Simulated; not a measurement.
# ZnCd2Se3: a closer look at a trial structure, part 2 of 2

This session takes a relaxed cell of ZnCd2Se3 and sets out to see whether it has a gap, which orbitals make up the states near it and how charge is shared and get the carriers' masses.

DFT PBE, scalar-relativistic, plane waves, PAW.

## Step 3: Seeking the band edges over the whole zone

Input file input.yaml:

```yaml
crystal:
  lattice:
    - [4.2617126543, 0.0, 0.0]
    - [-2.1308563271, 3.6907514222, 0.0]
    - [0.0, 0.0, 21.0996502996]
  atoms:
    - { symbol: Zn, position: [0.6666666667, 0.3333333333, 0.9928194842] }
    - { symbol: Zn, position: [0.3333333333, 0.6666666667, 0.8400921261] }
    - { symbol: Cd, position: [0.6666666667, 0.3333333333, 0.3308764121] }
    - { symbol: Cd, position: [0.6666666667, 0.3333333333, 0.6780637108] }
    - { symbol: Cd, position: [0.3333333333, 0.6666666667, 0.1573359179] }
    - { symbol: Cd, position: [0.3333333333, 0.6666666667, 0.5043444265] }
    - { symbol: Se, position: [0.6666666667, 0.3333333333, 0.1106473667] }
    - { symbol: Se, position: [0.6666666667, 0.3333333333, 0.4575086413] }
    - { symbol: Se, position: [0.6666666667, 0.3333333333, 0.8051033391] }
    - { symbol: Se, position: [0.3333333333, 0.6666666667, 0.2840142444] }
    - { symbol: Se, position: [0.3333333333, 0.6666666667, 0.630949437] }
    - { symbol: Se, position: [0.3333333333, 0.6666666667, 0.9582448939] }
basis:
  ecutwfc: 420
kpoints:
  mp_grid: { grid: [12, 12, 2] }
  band_path: { path: [VBM, CBM], npoints: 2 }
hamiltonian:
  xc: pbe
scf:
  occupations: { method: gaussian, width: 0.02 }
output:
  forces: false
  stress: false
  eigenvalues: true
checkpoint:
  read: start.run
  write: ck
  compress: false
  write_wavefunctions: false
  write_every: 100000
```

Command:

```
$ dft run input.yaml --threads 1 --pin off --max-ram 2560MiB --backend cpu --events-out ev --progress --plain --runs-dir out
```

Log (excerpt; [...] marks lines left out):

```text
[...]
SCF converged after 3 iterations
Free energy (F): -72477.970189 eV
[...]
E sigma→0 (E₀):  -72477.970189 eV
Fermi energy:    6.979831 eV
[...]
--- Band table (eV; the first three rows and the last of 38) ---
[...]
```

It took 9.8 min on 1 thread of AMD EPYC (Zen 3), shared host; peak memory 1.2 GiB.

start.run is the saved state of the run that this one goes on from.

## Step 4: Levels beside the edges

input.yaml, as its differences from that of step 3:

```diff
@@ -22,3 +22,2 @@
   mp_grid: { grid: [12, 12, 2] }
-  band_path: { path: [VBM, CBM], npoints: 2 }
 hamiltonian:
@@ -31,2 +30,35 @@
   eigenvalues: true
+  eigenstates:
+    kpoints:
+      - [0.0, 0.0, 0.0]
+      - [0.013565453, -0.006782726, 0.0]
+      - [-0.013565453, 0.006782726, 0.0]
+      - [0.0, 0.011748027, 0.0]
+      - [0.0, -0.011748027, 0.0]
+      - [0.0, 0.0, 0.067162273]
+      - [0.0, 0.0, -0.067162273]
+      - [0.009592224, 0.003510998, 0.0]
+      - [-0.009592224, -0.003510998, 0.0]
+      - [0.009592224, -0.004796112, 0.047490899]
+      - [-0.009592224, 0.004796112, -0.047490899]
+      - [0.0, 0.008307109, 0.047490899]
+      - [0.0, -0.008307109, -0.047490899]
+      - [0.007832018, 0.002866717, 0.038776156]
+      - [-0.007832018, -0.002866717, -0.038776156]
+      - [0.0, 0.0, 0.0]
+      - [0.013565453, -0.006782726, 0.0]
+      - [-0.013565453, 0.006782726, 0.0]
+      - [0.0, 0.011748027, 0.0]
+      - [0.0, -0.011748027, 0.0]
+      - [0.0, 0.0, 0.067162273]
+      - [0.0, 0.0, -0.067162273]
+      - [0.009592224, 0.003510998, 0.0]
+      - [-0.009592224, -0.003510998, 0.0]
+      - [0.009592224, -0.004796112, 0.047490899]
+      - [-0.009592224, 0.004796112, -0.047490899]
+      - [0.0, 0.008307109, 0.047490899]
+      - [0.0, -0.008307109, -0.047490899]
+      - [0.007832018, 0.002866717, 0.038776156]
+      - [-0.007832018, -0.002866717, -0.038776156]
+    e_range: [-2.077938, 2.077938]
 checkpoint:
```

Command:

```
$ dft run input.yaml --threads 1 --pin off --max-ram 2560MiB --backend cpu --events-out ev --progress --plain --runs-dir out
```

Log (excerpt; [...] marks lines left out):

```text
Warning: checkpoint.read: basis.xc_grid differs: saved 2, current 1 (points along each axis for each point of the dense box; where the key is left out runs that use forces, runs that use the stress, dielectric runs by a finite field, finite-displacement phonons, runs of [...]
Warning: RAYON_NUM_THREADS=1 ignored (pool sized by the plan → 1); use --threads N
[...]
[... 5 set-up lines as earlier in the session ...]
[...]
Crystal: 12 atoms, lattice volume = 331.875 Å³
Basis set: ecut = 420 eV, 6437 PW (Γ)
Bands: 120, of which v1, the nominal top of the filled ones, is band 100 counted from 1 (99 counted from 0)
[... 2 set-up lines as earlier in the session ...]
k-points: 38 of 288 (time reversal used)
[...]
SCF iter   1: F=—  HF=-72477.970446 eV  |F-HF|=—  |Δ(HF+E_count)|=         —  Δρ=2.65e-6  dr2=2.71e-8  ethr=6.34e-8  ⟨swp⟩=3.2  Hψ=28372  notcnv=0
[...]
SCF iter   3: F=-72477.970189 eV  HF=-72477.970189 eV  |F-HF|=8.22e-9  |Δ(HF+E_count)|=   1.97e-8  Δρ=7.66e-7  dr2=3.07e-9  ethr=4.45e-12  ⟨swp⟩=1.1  Hψ=10785  notcnv=0
[...]
NSCF: frozen V_eff on 30 k-points
SCF converged after 3 iterations
Free energy (F): -72477.970189 eV
[...]
E sigma→0 (E₀):  -72477.970189 eV
Fermi energy:    6.979831 eV
[...]
--- Band table (eV; the first three rows and the last of 38) ---
[...]
```

Wall time 6.3 min (1 thread of AMD EPYC (Zen 3), shared host); peak memory 1.2 GiB.

The search puts the valence top at k = (0.000, 0.000, 0.000) and the conduction bottom at (0.000, 0.000, 0.000), 0.58 eV apart.

Effective masses from the curvature, by central differences over 0.02 1/Å, in electron masses along Cartesian directions (n/a: flat, of the wrong sign, or not an extremum):

```csv
carrier,band,x,y,z,[110],[101],[011],[111]
hole,100,1.51,1.51,2.74,1.51,1.94,1.95,1.77
hole,99,0.07,0.07,2.74,0.07,0.15,0.15,0.11
electron,101,0.07,0.07,0.07,0.07,0.07,0.07,0.07
```

Spin-orbit coupling is left out. With atoms this heavy it splits and remixes the bands at the edges, so these masses, of holes above all, would change.

## Step 5: Outcome

This closing draws on all 2 parts.

| quantity | value |
| --- | --- |
| gap | 0.58 eV, direct on the path |
| gap over the zone | 0.58 eV, direct |
| valence top, conduction bottom (fractional k) | (0.000, 0.000, 0.000), (0.000, 0.000, 0.000) |
| hole masses | 0.07 to 2.74 m0 along the directions sampled |
| electron masses | 0.07 to 0.07 m0 along the directions sampled |

The gap is 0.58 eV, with the valence top at Γ and the conduction bottom at Γ on the path. Of the projected weight, the top eV of the valence band is Se 4p (94 %), and the lowest eV of the conduction band Cd 5s (37 %) and Se 4p (27 %). Electron masses come out at 0.07 and hole masses at 0.07 to 2.74 m0. These cover the sampled directions only.
